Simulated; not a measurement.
# LaBi: a single-point run

Aim: a sound single-point run of LaBi. The structure is shown as the input types it. The cell is built on a prototype (zincblende) and needn't be the phase found in nature.

Computed with an electronic-structure code (density functional or hybrid calculation with the settings of its input, plane waves (as first typed), unless a step's input says otherwise).

## Step 1: The structure to begin with

It takes space group F-43m (No. 216, cubic). Conventional cell: a = 7.388 Å, b = 7.388 Å, c = 7.388 Å, α = 90.00°, β = 90.00°, γ = 90.00°. La (site symmetry -43m) has 4 Bi at 3.20 Å as nearest neighbours. Around Bi (site symmetry -43m) lie 4 La at 3.20 Å.

As a file:

```cif
data_structure
_symmetry_space_group_name_H-M 'P 1'
_symmetry_Int_Tables_number 1
_cell_length_a 5.2241
_cell_length_b 5.2241
_cell_length_c 5.2241
_cell_angle_alpha 60.000
_cell_angle_beta 60.000
_cell_angle_gamma 60.000
_cell_volume 100.82
loop_
_atom_site_label
_atom_site_type_symbol
_atom_site_fract_x
_atom_site_fract_y
_atom_site_fract_z
_atom_site_occupancy
La1 La 0.00000 0.00000 0.00000 1
Bi1 Bi 0.25000 0.25000 0.25000 1
```

## Step 2: The run

The input, input.yaml:

```yaml
crystal:
  lattice:
    - [0.0, 3.6940207657, 3.6940207657]
    - [3.6940207657, 0.0, 3.6940207657]
    - [3.6940207657, 3.6940207657, 0.0]
  atoms:
    - { symbol: La, position: [0.0, 0.0, 0.0] }
    - { symbol: Bi, position: [0.25, 0.25, 0.25] }
kpoints:
  mp_grid: { grid: [4, 4, 4] }
hamiltonian:
  xc: pbe
scf:
  occupations: { method: fixed }
  n_extra_bands: 4
  max_iter: 94
output:
  forces: true
  stress: true
  eigenvalues: true
basis:
  ecutwfc: 160
```

Command:

```bash
$ dft run input.yaml --threads 4 --pin off --max-ram 3686MiB --backend cpu --events-out ev --progress --plain --runs-dir out
```

Q: Will this input give a usable result? If not, why, and what should change?

This run ends as converged, with warnings (cutoff below recommended). Its log warns: «basis.ecutwfc = 160 eV is below the records' recommended 420 eV ...»

Look at the input: basis.ecutwfc is 160. The cutoff lies far under what these potentials need. The potentials' recommended cutoff is 420 eV.

The test: delete basis.ecutwfc (the default then holds).

Run time: the run behind this (2 atoms in its input) took 0.52 s on 4 threads (processor not recorded). The program was a development build.
